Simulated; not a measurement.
This session for an active-space calculation of F2GaH, SMILES [F][GaH][F] with the program through its Python package holds a mistake.

The cells in order, each with its output:

In [1]:
```python
import dft as az
from ase import Atoms
```

In [2]:
```python
atoms = Atoms(["F", "Ga", "F", "H"], positions=[
    (-0.9266, -0.4587, 1.1373),
    (0.0578, 0.1008, -0.2606),
    (1.6572, -0.4133, 0.3353),
    (-0.6266, -0.4587, 1.1373),
])
f2gah = az.Crystal.molecule_from_ase(atoms)
```

In [3]:
```python
calc = f2gah.calculation()
calc = calc.basis(gaussian="def2-SVP")
calc = calc.correlation(active_electrons=6, active_orbitals=6)
for method in [None]:
    report = (calc if method is None else calc.correlation(method)).run(threads=1).report
    space = report["configurations"]
    state = space["states"][0]
    print(method or "casscf", f"total {report['free_energy_ev'] / 27.211386246:.6f} Ha, active-space state {state['energy']['hartree']:.6f} Ha, mean field {report['reference_energy_ev'] / 27.211386246:.6f} Ha")
    print("  determinants", state["n_determinants"], " natural occupations", [round(n, 3) for n in space["natural_occupations"]])
print("effectively unpaired electrons, sum of min(n, 2 - n):", round(sum(min(n, 2 - n) for n in space["natural_occupations"]), 3))
```
```text
casscf total -2118.545595 Ha, active-space state -2118.545595 Ha, mean field -2118.447813 Ha
  determinants 400  natural occupations [1.981, 1.981, 1.978, 0.022, 0.019, 0.019]
effectively unpaired electrons, sum of min(n, 2 - n): 0.12
```

The session ran to its end, but the result can't be trusted. Why?

The fault: two atoms almost overlap. The correction:

```diff
--- before
+++ after
@@
     (1.6572, -0.4133, 0.3353),
-    (-0.6266, -0.4587, 1.1373),
+    (-0.7328, 0.711, -1.2323),
 ])
```

Run as a notebook:

(earlier cells as before)

**Cell 2**
```python
atoms = Atoms(["F", "Ga", "F", "H"], positions=[
    (-0.9266, -0.4587, 1.1373),
    (0.0578, 0.1008, -0.2606),
    (1.6572, -0.4133, 0.3353),
    (-0.7328, 0.711, -1.2323),
])
f2gah = az.Crystal.molecule_from_ase(atoms)
```

**Cell 3**
```python
calc = f2gah.calculation()
calc = calc.basis(gaussian="def2-SVP")
calc = calc.correlation(active_electrons=6, active_orbitals=6)
for method in [None]:
    report = (calc if method is None else calc.correlation(method)).run(threads=1).report
    space = report["configurations"]
    state = space["states"][0]
    print(method or "casscf", f"total {report['free_energy_ev'] / 27.211386246:.6f} Ha, active-space state {state['energy']['hartree']:.6f} Ha, mean field {report['reference_energy_ev'] / 27.211386246:.6f} Ha")
    print("  determinants", state["n_determinants"], " natural occupations", [round(n, 3) for n in space["natural_occupations"]])
print("effectively unpaired electrons, sum of min(n, 2 - n):", round(sum(min(n, 2 - n) for n in space["natural_occupations"]), 3))
```
Output:
```text
casscf total -2122.452969 Ha, active-space state -2122.452969 Ha, mean field -2122.354154 Ha
  determinants 400  natural occupations [1.982, 1.981, 1.975, 0.025, 0.019, 0.018]
effectively unpaired electrons, sum of min(n, 2 - n): 0.123
```

What to keep in mind:
- Total energies depend on the basis set; only differences at equal settings carry meaning.
- The geometry is a force-field or estimated start, not a minimum of this method, and the basis set is short of its limit. The active space starts as a window about the frontier orbitals and is then optimised, not chosen by chemistry.
- Hardware and time: 13 s on 1 thread of Arm Neoverse V2, with other jobs on the host, peak memory 0.22 GiB.

(Lines on the test bed's own set-up are left out of the output.)
